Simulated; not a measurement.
# CsMgPH12O10: gradients and densities at the nuclei

Computed with an electronic-structure code (DFT, PBE, plane-wave PAW, default files, scalar-relativistic, as far as a step names no other, unless a step's input says otherwise).

## Step 1: The structure to begin with

Symmetry: P6_3mc, No. 186, hexagonal system. Conventional cell: a = 6.910 Å, b = 6.910 Å, c = 11.933 Å, α = 90.00°, β = 90.00°, γ = 120.00°. Cs (site symmetry 3m) has 24 H at 3.48 to 3.71 Å and 12 O at 3.49 to 3.72 Å as nearest neighbours. Around Mg (site symmetry 3m) lie 6 O at 2.06 to 2.09 Å. Around H (site symmetry 1) lie 1 O at 0.82 Å. Around H (site symmetry m) lie 1 O at 0.83 Å. Around H (site symmetry m) lie 1 O at 0.82 Å. P (site symmetry 3m) has 4 O at 1.54 Å as nearest neighbours. O (site symmetry m) is surrounded by 2 H at 0.82 Å. O (site symmetry m) has 2 H at 0.82 to 0.83 Å as nearest neighbours.

Coordinates:

```cif
data_structure
_symmetry_space_group_name_H-M 'P6_3mc'
_symmetry_Int_Tables_number 186
_cell_length_a 6.9099
_cell_length_b 6.9099
_cell_length_c 11.9332
_cell_angle_alpha 90.000
_cell_angle_beta 90.000
_cell_angle_gamma 120.000
_cell_volume 493.44
loop_
_atom_site_label
_atom_site_type_symbol
_atom_site_symmetry_multiplicity
_atom_site_Wyckoff_symbol
_atom_site_fract_x
_atom_site_fract_y
_atom_site_fract_z
_atom_site_occupancy
Cs1 Cs 2 b 0.33333 0.66667 0.26429 1
Mg1 Mg 2 b 0.66667 0.33333 0.38856 1
H1 H 12 d 0.59500 0.99000 0.51200 1
H2 H 6 c 0.87150 0.74300 0.33400 1
H3 H 6 c 0.82200 0.64400 0.22860 1
P1 P 2 a 0.00000 0.00000 0.54456 1
O1 O 6 c 0.52310 0.04620 0.48820 1
O2 O 6 c 0.81265 0.62530 0.29664 1
O3 O 6 c 0.12145 0.24290 0.58600 1
O4 O 2 a 0.00000 0.00000 0.41510 1
```

## Step 2: First run, atoms as given

The input, input.yaml:

```yaml
crystal:
  lattice:
    - [6.9099, 0.0, 0.0]
    - [-3.45495, 5.9841489376, 0.0]
    - [0.0, 0.0, 11.9332]
  atoms:
    - { symbol: Cs, position: [0.3333333333, 0.6666666667, 0.26429] }
    - { symbol: Cs, position: [0.6666666667, 0.3333333333, 0.76429] }
    - { symbol: Mg, position: [0.6666666667, 0.3333333333, 0.38856] }
    - { symbol: Mg, position: [0.3333333333, 0.6666666667, 0.88856] }
    - { symbol: H, position: [0.595, 0.99, 0.512] }
    - { symbol: H, position: [0.605, 0.595, 0.012] }
    - { symbol: H, position: [0.01, 0.605, 0.512] }
    - { symbol: H, position: [0.405, 0.01, 0.012] }
    - { symbol: H, position: [0.395, 0.405, 0.512] }
    - { symbol: H, position: [0.99, 0.395, 0.012] }
    - { symbol: H, position: [0.99, 0.595, 0.012] }
    - { symbol: H, position: [0.595, 0.605, 0.512] }
    - { symbol: H, position: [0.605, 0.01, 0.012] }
    - { symbol: H, position: [0.01, 0.405, 0.512] }
    - { symbol: H, position: [0.405, 0.395, 0.012] }
    - { symbol: H, position: [0.395, 0.99, 0.512] }
    - { symbol: H, position: [0.8715, 0.743, 0.334] }
    - { symbol: H, position: [0.1285, 0.8715, 0.834] }
    - { symbol: H, position: [0.257, 0.1285, 0.334] }
    - { symbol: H, position: [0.1285, 0.257, 0.834] }
    - { symbol: H, position: [0.8715, 0.1285, 0.334] }
    - { symbol: H, position: [0.743, 0.8715, 0.834] }
    - { symbol: H, position: [0.822, 0.644, 0.2286] }
    - { symbol: H, position: [0.178, 0.822, 0.7286] }
    - { symbol: H, position: [0.356, 0.178, 0.2286] }
    - { symbol: H, position: [0.178, 0.356, 0.7286] }
    - { symbol: H, position: [0.822, 0.178, 0.2286] }
    - { symbol: H, position: [0.644, 0.822, 0.7286] }
    - { symbol: P, position: [0.0, 0.0, 0.54456] }
    - { symbol: P, position: [0.0, 0.0, 0.04456] }
    - { symbol: O, position: [0.5231, 0.0462, 0.4882] }
    - { symbol: O, position: [0.4769, 0.5231, 0.9882] }
    - { symbol: O, position: [0.9538, 0.4769, 0.4882] }
    - { symbol: O, position: [0.4769, 0.9538, 0.9882] }
    - { symbol: O, position: [0.5231, 0.4769, 0.4882] }
    - { symbol: O, position: [0.0462, 0.5231, 0.9882] }
    - { symbol: O, position: [0.81265, 0.6253, 0.29664] }
    - { symbol: O, position: [0.18735, 0.81265, 0.79664] }
    - { symbol: O, position: [0.3747, 0.18735, 0.29664] }
    - { symbol: O, position: [0.18735, 0.3747, 0.79664] }
    - { symbol: O, position: [0.81265, 0.18735, 0.29664] }
    - { symbol: O, position: [0.6253, 0.81265, 0.79664] }
    - { symbol: O, position: [0.12145, 0.2429, 0.586] }
    - { symbol: O, position: [0.87855, 0.12145, 0.086] }
    - { symbol: O, position: [0.7571, 0.87855, 0.586] }
    - { symbol: O, position: [0.87855, 0.7571, 0.086] }
    - { symbol: O, position: [0.12145, 0.87855, 0.586] }
    - { symbol: O, position: [0.2429, 0.12145, 0.086] }
    - { symbol: O, position: [0.0, 0.0, 0.4151] }
    - { symbol: O, position: [0.0, 0.0, 0.9151] }
kpoints:
  mp_grid: { grid: [4, 4, 2] }
scf:
  occupations: { method: fermi_dirac, width: 0.02 }
hamiltonian:
  xc: pbe
  pseudopotentials: { kind: paw }
output:
  forces: true
  stress: true
  populations: true
  efg:
    quadrupole_moments_barn: { Cs: -0.00343, Mg: 0.1994, H: 0.00285783, O: -0.02558 }
    contact_densities: true
  write_density: true
  write_potential: true
  elf: true
  volumetric_format: npy
```

On the command line:

```console
$ dft run input.yaml --threads 1 --pin off --max-ram 3072MiB --backend cpu --events-out ev --progress --plain --runs-dir out
```

What time and memory should one allow on 1 thread of Arm Neoverse V1, shared host?

About 97 s, with a peak of 1.1 GiB.
